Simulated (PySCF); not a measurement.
# SiAs at other levels of theory, part 2 of 3

PySCF 2.14.0; each run moves one setting of the base script, with the edits that it forces.

## Step 4: ROHF

Edit 2 changes SCF type: UHF → ROHF.

File input.py:

```python
from pyscf import gto, scf
from pyscf.geomopt.geometric_solver import optimize

mol = gto.M(
    atom='Si 0 0 0; As 0 0 2.633',
    basis='x2c-svpall',
    charge=0,
    spin=1,
    verbose=4,
)
mf = scf.ROHF(mol)
mf = mf.sfx2c1e()
mf = mf.newton()
mf.kernel()
mol_eq = optimize(mf, maxsteps=30)
print('optimised geometry (angstrom)')
print(mol_eq.tostring('raw'))
print('orbital energies (hartree):', mf.mo_energy[..., max(0, mol.nelec[1]-3):mol.nelec[0]+3].round(4))
```

On the command line:

```
$ OMP_NUM_THREADS=1 python input.py
```

What it wrote:

```text
[... 20 set-up lines left out, the same as in an earlier log ...]
******** <class 'pyscf.soscf.newton_ah.SecondOrdersfX2C1eROHF'> ********
method = SecondOrdersfX2C1eROHF
[... 12 set-up lines left out, the same as in an earlier log ...]
num. doubly occ = 23  num. singly occ = 1
[... 4 set-up lines left out, the same as in an earlier log ...]
******** <class 'pyscf.x2c.sfx2c1e.sfX2C1eROHF'> Newton solver flags ********
[... 18 set-up lines left out, the same as in an earlier log ...]
  HOMO = -0.186434148647062  LUMO = -0.0358279397931964  gap/eV = 4.09820
Initial guess E= -2547.87935734171  |g|= 0.329666
macro= 0  E= -2547.95895469882  delta_E= -0.0795974  |g|= 0.0812883  4 KF 22 JK
macro= 1  E= -2547.96064407353  delta_E= -0.00168937  |g|= 4.9873e-05  4 KF 15 JK
macro= 2  E= -2547.96064407354  delta_E= -1.63709e-11  |g|= 9.5687e-06  1 KF 2 JK
Canonicalize SCF orbitals
macro X = 3  E=-2547.96064407354  |g|= 9.5687e-06  total 10 KF 43 JK
converged SCF energy = -2547.96064407354
Create scanner for <class 'pyscf.grad.rohf.Gradients'>
Create scanner for <class 'pyscf.soscf.newton_ah.SecondOrdersfX2C1eROHF'>
input.py

Current date and time:

#|     Arguments passed to driver run_optimizer():      |#
logIni                    <dir>
maxiter                   30
----------------------------------------------------------
Custom engine selected.
Bonds will be generated from interatomic distances less than 1.20 times sum of covalent radii
6 internal coordinates being used (instead of 6 Cartesians)
Internal coordinate system (atoms numbered from 1):
Distance 1-2
Translation-X 1-2
Translation-Y 1-2
Translation-Z 1-2
Rotation-A 1-2
Rotation-B 1-2
Rotation-C 1-2
> ===== Optimization Info: ====
> Job type: Energy minimization
> Maximum number of optimization cycles: 30
> Initial / maximum trust radius (Angstrom): 0.100 / 0.300
> Convergence Criteria:
> Will converge when all 5 criteria are reached:
>  |Delta-E| < 1.00e-06
>  RMS-Grad  < 3.00e-04
>  Max-Grad  < 4.50e-04
>  RMS-Disp  < 1.20e-03
>  Max-Disp  < 1.80e-03
> === End Optimization Info ===

Geometry optimization cycle 1
Cartesian coordinates (Angstrom)
 Atom        New coordinates             dX        dY        dZ
  Si   0.000000   0.000000   0.000000    0.000000  0.000000  0.000000
  As   0.000000   0.000000   2.633000    0.000000  0.000000  0.000000

WARN: Mole.unit (angstrom) is changed to Bohr

New geometry
   1 Si     0.000000000000   0.000000000000   0.000000000000 AA    0.000000000000   0.000000000000   0.000000000000 Bohr
   2 As     0.000000000000   0.000000000000   2.633000000000 AA    0.000000000000   0.000000000000   4.975648885980 Bohr

******** <class 'pyscf.scf.hf.SecondOrdersfX2C1eROHF_Scanner'> ********
method = SecondOrdersfX2C1eROHF_Scanner
initial guess = minao
damping factor = 0
level_shift factor = 0
DIIS = <class 'pyscf.scf.diis.CDIIS'>
diis_start_cycle = 1
diis_space = 8
diis_damp = 0
SCF conv_tol = 1e-09
SCF conv_tol_grad = None
SCF max_cycles = 50
direct_scf = True
direct_scf_tol = 1e-13
num. doubly occ = 23  num. singly occ = 1

******** <class 'pyscf.x2c.sfx2c1e.SpinFreeX2CHelper'> ********
approx = 1e
xuncontract = 1
******** <class 'pyscf.x2c.sfx2c1e.sfX2C1eROHF'> Newton solver flags ********
SCF tol = 1e-09
conv_tol_grad = None
max. SCF cycles = 50
direct_scf = True
direct_scf_tol = 1e-13
max_cycle_inner = 12
max_stepsize = 0.05
ah_start_tol = 1e+09
ah_level_shift = 0
ah_conv_tol = 1e-12
ah_lindep = 1e-14
ah_start_cycle = 1
ah_max_cycle = 40
ah_grad_trust_region = 2.5
kf_interval = 4
kf_trust_region = 5
canonicalization = True
Set conv_tol_grad to 3.16228e-05
  HOMO = -0.146145186088261  LUMO = -0.00342085238879708  gap/eV = 3.88373
Initial guess E= -2547.96064407384  |g|= 8.89293e-06
macro= 0  E= -2547.96064407392  delta_E= -8.86757e-11  |g|= 8.89293e-06  1 KF 3 JK
Canonicalize SCF orbitals
macro X = 1  E=-2547.96064407392  |g|= 8.89293e-06  total 2 KF 5 JK
converged SCF energy = -2547.96064407392

******** <class 'pyscf.grad.rhf.Gradients_Scanner'> for <class 'pyscf.scf.hf.SecondOrdersfX2C1eROHF_Scanner'> ********
unit = Eh/Bohr
--------------- SecondOrdersfX2C1eROHF_Scanner gradients ---------------
         x                y                z
0 Si     0.0000000000     0.0000000000    -0.0856988579
1 As    -0.0000000000    -0.0000000000     0.0856988579
----------------------------------------------
cycle 1: E = -2547.96064407  dE = -2547.96  norm(grad) = 0.121196
Step    0 : Gradient = 8.570e-02/8.570e-02 (rms/max) Energy = -2547.9606440739
Hessian Eigenvalues: 5.00000e-02 5.00000e-02 5.00000e-02 ... 5.00000e-02 5.00000e-02 7.05380e-02

Geometry optimization cycle 2
Cartesian coordinates (Angstrom)
 Atom        New coordinates             dX        dY        dZ
  Si  -0.000000  -0.000000   0.100000   -0.000000 -0.000000  0.100000
  As   0.000000   0.000000   2.533000    0.000000  0.000000 -0.100000
New geometry
   1 Si    -0.000000000008  -0.000000000003   0.100000000003 AA   -0.000000000014  -0.000000000005   0.188972612463 Bohr
   2 As     0.000000000008   0.000000000003   2.532999999997 AA    0.000000000014   0.000000000005   4.786676273517 Bohr

******** <class 'pyscf.scf.hf.SecondOrdersfX2C1eROHF_Scanner'> ********
method = SecondOrdersfX2C1eROHF_Scanner
initial guess = minao
damping factor = 0
level_shift factor = 0
DIIS = <class 'pyscf.scf.diis.CDIIS'>
diis_start_cycle = 1
diis_space = 8
diis_damp = 0
SCF conv_tol = 1e-09
SCF conv_tol_grad = None
SCF max_cycles = 50
direct_scf = True
direct_scf_tol = 1e-13
num. doubly occ = 23  num. singly occ = 1

******** <class 'pyscf.x2c.sfx2c1e.SpinFreeX2CHelper'> ********
approx = 1e
xuncontract = 1
******** <class 'pyscf.x2c.sfx2c1e.sfX2C1eROHF'> Newton solver flags ********
SCF tol = 1e-09
conv_tol_grad = None
max. SCF cycles = 50
direct_scf = True
direct_scf_tol = 1e-13
max_cycle_inner = 12
max_stepsize = 0.05
ah_start_tol = 1e+09
ah_level_shift = 0
ah_conv_tol = 1e-12
ah_lindep = 1e-14
ah_start_cycle = 1
ah_max_cycle = 40
ah_grad_trust_region = 2.5
kf_interval = 4
kf_trust_region = 5
canonicalization = True
Set conv_tol_grad to 3.16228e-05
  HOMO = -0.120670109014559  LUMO = 0.0382755211124977  gap/eV = 4.32513
Initial guess E= -2547.99012017886  |g|= 0.0401082
macro= 0  E= -2547.99128757281  delta_E= -0.00116739  |g|= 0.000386786  3 KF 14 JK
macro= 1  E= -2547.99128759431  delta_E= -2.15032e-08  |g|= 5.82402e-05  1 KF 7 JK
macro= 2  E= -2547.99128759431  delta_E= 5.45697e-12  |g|= 6.00214e-06  1 KF 2 JK
Canonicalize SCF orbitals
macro X = 3  E=-2547.99128759431  |g|= 6.00214e-06  total 6 KF 27 JK
converged SCF energy = -2547.99128759431

******** <class 'pyscf.grad.rhf.Gradients_Scanner'> for <class 'pyscf.scf.hf.SecondOrdersfX2C1eROHF_Scanner'> ********
unit = Eh/Bohr
--------------- SecondOrdersfX2C1eROHF_Scanner gradients ---------------
         x                y                z
0 Si     0.0000000000     0.0000000000    -0.0733978641
1 As    -0.0000000000    -0.0000000000     0.0733978641
----------------------------------------------
cycle 2: E = -2547.99128759  dE = -0.0306435  norm(grad) = 0.1038
Step    1 : Displace = 1.000e-01/1.000e-01 (rms/max) Trust = 1.000e-01 (=) Grad = 7.340e-02/7.340e-02 (rms/max) E (change) = -2547.9912875943 (-3.064e-02) Quality = 1.120
Hessian Eigenvalues: 3.25470e-02 5.00000e-02 5.00000e-02 ... 5.00000e-02 5.00000e-02 5.00000e-02

Geometry optimization cycle 3
Cartesian coordinates (Angstrom)
 Atom        New coordinates             dX        dY        dZ
  Si  -0.000000  -0.000000   0.241421   -0.000000 -0.000000  0.141421
  As   0.000000   0.000000   2.391579    0.000000  0.000000 -0.141421
New geometry
   1 Si    -0.000000000057  -0.000000000004   0.241421356245 AA   -0.000000000107  -0.000000000008   0.456220243924 Bohr
   2 As     0.000000000057   0.000000000004   2.391578643755 AA    0.000000000107   0.000000000008   4.519428642055 Bohr

******** <class 'pyscf.scf.hf.SecondOrdersfX2C1eROHF_Scanner'> ********
method = SecondOrdersfX2C1eROHF_Scanner
initial guess = minao
damping factor = 0
level_shift factor = 0
DIIS = <class 'pyscf.scf.diis.CDIIS'>
diis_start_cycle = 1
diis_space = 8
diis_damp = 0
SCF conv_tol = 1e-09
SCF conv_tol_grad = None
SCF max_cycles = 50
direct_scf = True
direct_scf_tol = 1e-13
num. doubly occ = 23  num. singly occ = 1

******** <class 'pyscf.x2c.sfx2c1e.SpinFreeX2CHelper'> ********
approx = 1e
xuncontract = 1
******** <class 'pyscf.x2c.sfx2c1e.sfX2C1eROHF'> Newton solver flags ********
SCF tol = 1e-09
conv_tol_grad = None
max. SCF cycles = 50
direct_scf = True
direct_scf_tol = 1e-13
max_cycle_inner = 12
max_stepsize = 0.05
ah_start_tol = 1e+09
ah_level_shift = 0
ah_conv_tol = 1e-12
ah_lindep = 1e-14
ah_start_cycle = 1
ah_max_cycle = 40
ah_grad_trust_region = 2.5
kf_interval = 4
kf_trust_region = 5
canonicalization = True
Set conv_tol_grad to 3.16228e-05
  HOMO = -0.124585402926952  LUMO = 0.0741591382161229  gap/eV = 5.40811
Initial guess E= -2548.01308792707  |g|= 0.0603493
macro= 0  E= -2548.01557377082  delta_E= -0.00248584  |g|= 0.000980662  3 KF 13 JK
macro= 1  E= -2548.01557378468  delta_E= -1.38616e-08  |g|= 5.71477e-05  1 KF 6 JK
macro= 2  E= -2548.01557378468  delta_E= 0  |g|= 4.76073e-06  1 KF 2 JK
Canonicalize SCF orbitals
macro X = 3  E=-2548.01557378468  |g|= 4.76073e-06  total 6 KF 25 JK
converged SCF energy = -2548.01557378468

******** <class 'pyscf.grad.rhf.Gradients_Scanner'> for <class 'pyscf.scf.hf.SecondOrdersfX2C1eROHF_Scanner'> ********
unit = Eh/Bohr
--------------- SecondOrdersfX2C1eROHF_Scanner gradients ---------------
         x                y                z
0 Si     0.0000000000    -0.0000000000    -0.0023977718
1 As    -0.0000000000     0.0000000000     0.0023977718
----------------------------------------------
cycle 3: E = -2548.01557378  dE = -0.0242862  norm(grad) = 0.00339096
Step    2 : Displace = 1.414e-01/1.414e-01 (rms/max) Trust = 1.414e-01 (+) Grad = 2.398e-03/2.398e-03 (rms/max) E (change) = -2548.0155737847 (-2.429e-02) Quality = 0.702
Hessian Eigenvalues: 5.00000e-02 5.00000e-02 5.00000e-02 ... 5.00000e-02 5.00000e-02 1.32836e-01

Geometry optimization cycle 4
Cartesian coordinates (Angstrom)
 Atom        New coordinates             dX        dY        dZ
  Si  -0.000000   0.000000   0.246197   -0.000000  0.000000  0.004776
  As   0.000000  -0.000000   2.386803    0.000000 -0.000000 -0.004776
New geometry
   1 Si    -0.000000000097   0.000000000121   0.246197351918 AA   -0.000000000184   0.000000000230   0.465245567718 Bohr
   2 As     0.000000000097  -0.000000000121   2.386802648081 AA    0.000000000184  -0.000000000230   4.510403318260 Bohr

******** <class 'pyscf.scf.hf.SecondOrdersfX2C1eROHF_Scanner'> ********
method = SecondOrdersfX2C1eROHF_Scanner
initial guess = minao
damping factor = 0
level_shift factor = 0
DIIS = <class 'pyscf.scf.diis.CDIIS'>
diis_start_cycle = 1
diis_space = 8
diis_damp = 0
SCF conv_tol = 1e-09
SCF conv_tol_grad = None
SCF max_cycles = 50
direct_scf = True
direct_scf_tol = 1e-13
num. doubly occ = 23  num. singly occ = 1

******** <class 'pyscf.x2c.sfx2c1e.SpinFreeX2CHelper'> ********
approx = 1e
xuncontract = 1
******** <class 'pyscf.x2c.sfx2c1e.sfX2C1eROHF'> Newton solver flags ********
SCF tol = 1e-09
conv_tol_grad = None
max. SCF cycles = 50
direct_scf = True
direct_scf_tol = 1e-13
max_cycle_inner = 12
max_stepsize = 0.05
ah_start_tol = 1e+09
ah_level_shift = 0
ah_conv_tol = 1e-12
ah_lindep = 1e-14
ah_start_cycle = 1
ah_max_cycle = 40
ah_grad_trust_region = 2.5
kf_interval = 4
kf_trust_region = 5
canonicalization = True
Set conv_tol_grad to 3.16228e-05
  HOMO = -0.183223933335797  LUMO = 0.0397830624897084  gap/eV = 6.06833
Initial guess E= -2548.0155759976  |g|= 0.00214608
macro= 0  E= -2548.01557884224  delta_E= -2.84464e-06  |g|= 0.000373654  2 KF 9 JK
macro= 1  E= -2548.01557884224  delta_E= -1.81899e-12  |g|= 1.09686e-05  1 KF 2 JK
Canonicalize SCF orbitals
macro X = 2  E=-2548.01557884224  |g|= 1.09686e-05  total 4 KF 14 JK
converged SCF energy = -2548.01557884224

******** <class 'pyscf.grad.rhf.Gradients_Scanner'> for <class 'pyscf.scf.hf.SecondOrdersfX2C1eROHF_Scanner'> ********
unit = Eh/Bohr
--------------- SecondOrdersfX2C1eROHF_Scanner gradients ---------------
         x                y                z
0 Si     0.0000000000     0.0000000000     0.0018644573
1 As    -0.0000000000    -0.0000000000    -0.0018644573
----------------------------------------------
cycle 4: E = -2548.01557884  dE = -5.05756e-06  norm(grad) = 0.00263674
Step    3 : Displace = 4.776e-03/4.776e-03 (rms/max) Trust = 1.414e-01 (=) Grad = 1.864e-03/1.864e-03 (rms/max) E (change) = -2548.0155788422 (-5.058e-06) Quality = 0.234
Hessian Eigenvalues: 5.00000e-02 5.00000e-02 5.00000e-02 ... 5.00000e-02 5.00000e-02 2.36126e-01

Geometry optimization cycle 5
Cartesian coordinates (Angstrom)
 Atom        New coordinates             dX        dY        dZ
  Si  -0.000000   0.000000   0.244108   -0.000000 -0.000000 -0.002089
  As   0.000000  -0.000000   2.388892    0.000000  0.000000  0.002089
New geometry
   1 Si    -0.000000000124   0.000000000091   0.244108154027 AA   -0.000000000234   0.000000000173   0.461297555885 Bohr
   2 As     0.000000000124  -0.000000000091   2.388891845970 AA    0.000000000234  -0.000000000173   4.514351330091 Bohr

******** <class 'pyscf.scf.hf.SecondOrdersfX2C1eROHF_Scanner'> ********
method = SecondOrdersfX2C1eROHF_Scanner
initial guess = minao
damping factor = 0
level_shift factor = 0
DIIS = <class 'pyscf.scf.diis.CDIIS'>
diis_start_cycle = 1
diis_space = 8
diis_damp = 0
SCF conv_tol = 1e-09
SCF conv_tol_grad = None
SCF max_cycles = 50
direct_scf = True
direct_scf_tol = 1e-13
num. doubly occ = 23  num. singly occ = 1

******** <class 'pyscf.x2c.sfx2c1e.SpinFreeX2CHelper'> ********
approx = 1e
xuncontract = 1
******** <class 'pyscf.x2c.sfx2c1e.sfX2C1eROHF'> Newton solver flags ********
SCF tol = 1e-09
conv_tol_grad = None
max. SCF cycles = 50
direct_scf = True
direct_scf_tol = 1e-13
max_cycle_inner = 12
max_stepsize = 0.05
ah_start_tol = 1e+09
ah_level_shift = 0
ah_conv_tol = 1e-12
ah_lindep = 1e-14
ah_start_cycle = 1
ah_max_cycle = 40
ah_grad_trust_region = 2.5
kf_interval = 4
kf_trust_region = 5
canonicalization = True
Set conv_tol_grad to 3.16228e-05
  HOMO = -0.185935207071947  LUMO = 0.0374650512944852  gap/eV = 6.07903
Initial guess E= -2548.01558555717  |g|= 0.000942383
macro= 0  E= -2548.01558610356  delta_E= -5.46384e-07  |g|= 0.000168549  2 KF 9 JK
macro= 1  E= -2548.01558610355  delta_E= 4.09273e-12  |g|= 4.23075e-06  1 KF 2 JK
Canonicalize SCF orbitals
macro X = 2  E=-2548.01558610355  |g|= 4.23075e-06  total 4 KF 14 JK
converged SCF energy = -2548.01558610355

******** <class 'pyscf.grad.rhf.Gradients_Scanner'> for <class 'pyscf.scf.hf.SecondOrdersfX2C1eROHF_Scanner'> ********
unit = Eh/Bohr
--------------- SecondOrdersfX2C1eROHF_Scanner gradients ---------------
         x                y                z
0 Si     0.0000000000    -0.0000000000    -0.0000199539
1 As    -0.0000000000     0.0000000000     0.0000199539
----------------------------------------------
cycle 5: E = -2548.0155861  dE = -7.26131e-06  norm(grad) = 2.82191e-05
Step    4 : Displace = 2.089e-03/2.089e-03 (rms/max) Trust = 2.388e-03 (-) Grad = 1.995e-05/1.995e-05 (rms/max) E (change) = -2548.0155861036 (-7.261e-06) Quality = 0.986
Hessian Eigenvalues: 5.00000e-02 5.00000e-02 5.00000e-02 ... 5.00000e-02 5.00000e-02 2.38653e-01

Geometry optimization cycle 6
Cartesian coordinates (Angstrom)
 Atom        New coordinates             dX        dY        dZ
  Si  -0.000000   0.000000   0.244130   -0.000000  0.000000  0.000022
  As   0.000000  -0.000000   2.388870    0.000000 -0.000000 -0.000022
New geometry
   1 Si    -0.000000000205   0.000000000246   0.244130276406 AA   -0.000000000388   0.000000000466   0.461339361122 Bohr
   2 As     0.000000000205  -0.000000000246   2.388869723592 AA    0.000000000388  -0.000000000466   4.514309524854 Bohr

******** <class 'pyscf.scf.hf.SecondOrdersfX2C1eROHF_Scanner'> ********
method = SecondOrdersfX2C1eROHF_Scanner
initial guess = minao
damping factor = 0
level_shift factor = 0
DIIS = <class 'pyscf.scf.diis.CDIIS'>
diis_start_cycle = 1
diis_space = 8
diis_damp = 0
SCF conv_tol = 1e-09
SCF conv_tol_grad = None
SCF max_cycles = 50
direct_scf = True
direct_scf_tol = 1e-13
num. doubly occ = 23  num. singly occ = 1

******** <class 'pyscf.x2c.sfx2c1e.SpinFreeX2CHelper'> ********
approx = 1e
xuncontract = 1
******** <class 'pyscf.x2c.sfx2c1e.sfX2C1eROHF'> Newton solver flags ********
SCF tol = 1e-09
conv_tol_grad = None
max. SCF cycles = 50
direct_scf = True
direct_scf_tol = 1e-13
max_cycle_inner = 12
max_stepsize = 0.05
ah_start_tol = 1e+09
ah_level_shift = 0
ah_conv_tol = 1e-12
ah_lindep = 1e-14
ah_start_cycle = 1
ah_max_cycle = 40
ah_grad_trust_region = 2.5
kf_interval = 4
kf_trust_region = 5
canonicalization = True
Set conv_tol_grad to 3.16228e-05
  HOMO = -0.18497535582149  LUMO = 0.0380587102170988  gap/eV = 6.06907
Initial guess E= -2548.01558610431  |g|= 1.0725e-05
macro= 0  E= -2548.01558610437  delta_E= -6.00267e-11  |g|= 1.0725e-05  1 KF 3 JK
Canonicalize SCF orbitals
macro X = 1  E=-2548.01558610437  |g|= 1.0725e-05  total 2 KF 5 JK
converged SCF energy = -2548.01558610437

******** <class 'pyscf.grad.rhf.Gradients_Scanner'> for <class 'pyscf.scf.hf.SecondOrdersfX2C1eROHF_Scanner'> ********
unit = Eh/Bohr
--------------- SecondOrdersfX2C1eROHF_Scanner gradients ---------------
         x                y                z
0 Si    -0.0000000000     0.0000000000     0.0000001241
1 As     0.0000000000    -0.0000000000    -0.0000001241
----------------------------------------------
cycle 6: E = -2548.0155861  dE = -8.18545e-10  norm(grad) = 1.75504e-07
Step    5 : Displace = 2.212e-05/2.212e-05 (rms/max) Trust = 3.377e-03 (+) Grad = 1.241e-07/1.241e-07 (rms/max) E (change) = -2548.0155861044 (-8.185e-10) Quality = 0.981
Hessian Eigenvalues: 5.00000e-02 5.00000e-02 5.00000e-02 ... 5.00000e-02 5.00000e-02 2.38653e-01
Converged! =D

    #| If this code has benefited your research, please support us by citing: |#
    #| Wang, L.-P.; Song, C.C. (2016) "Geometry optimization made simple with |#
    #| translation and rotation coordinates", J. Chem, Phys. 144, 214108.     |#
    #|                                     |#
optimised geometry (angstrom)
Si         -0.00000000        0.00000000        0.24413028
As          0.00000000       -0.00000000        2.38886972
orbital energies (hartree): [-0.5561 -0.3126 -0.2627 -0.1461 -0.0034  0.0076  0.1079]
```

Wall time 11 s (1 thread of Arm Neoverse V2, shared host).

Outcome: at the starting geometry E(SCF) = -2547.960644 Eh (+1.2827 eV from the base), 3 macro-iterations, optimised bond 2.145 Å in 6 steps; the optimisation lowers the energy by 1.495 eV.

Relaxation path:

| step | energy from step 1 (hartree) |
| --- | --- |
| 1 | 0.000000 |
| 2 | -0.030644 |
| 3 | -0.054930 |
| 4 | -0.054935 |
| 5 | -0.054942 |
| 6 | -0.054942 |

The bond:

| bond | before (Å) | after (Å) | change (Å) |
| --- | --- | --- | --- |
| Si1–As2 | 2.633 | 2.145 | -0.488 |

[end of part 2 of 3]
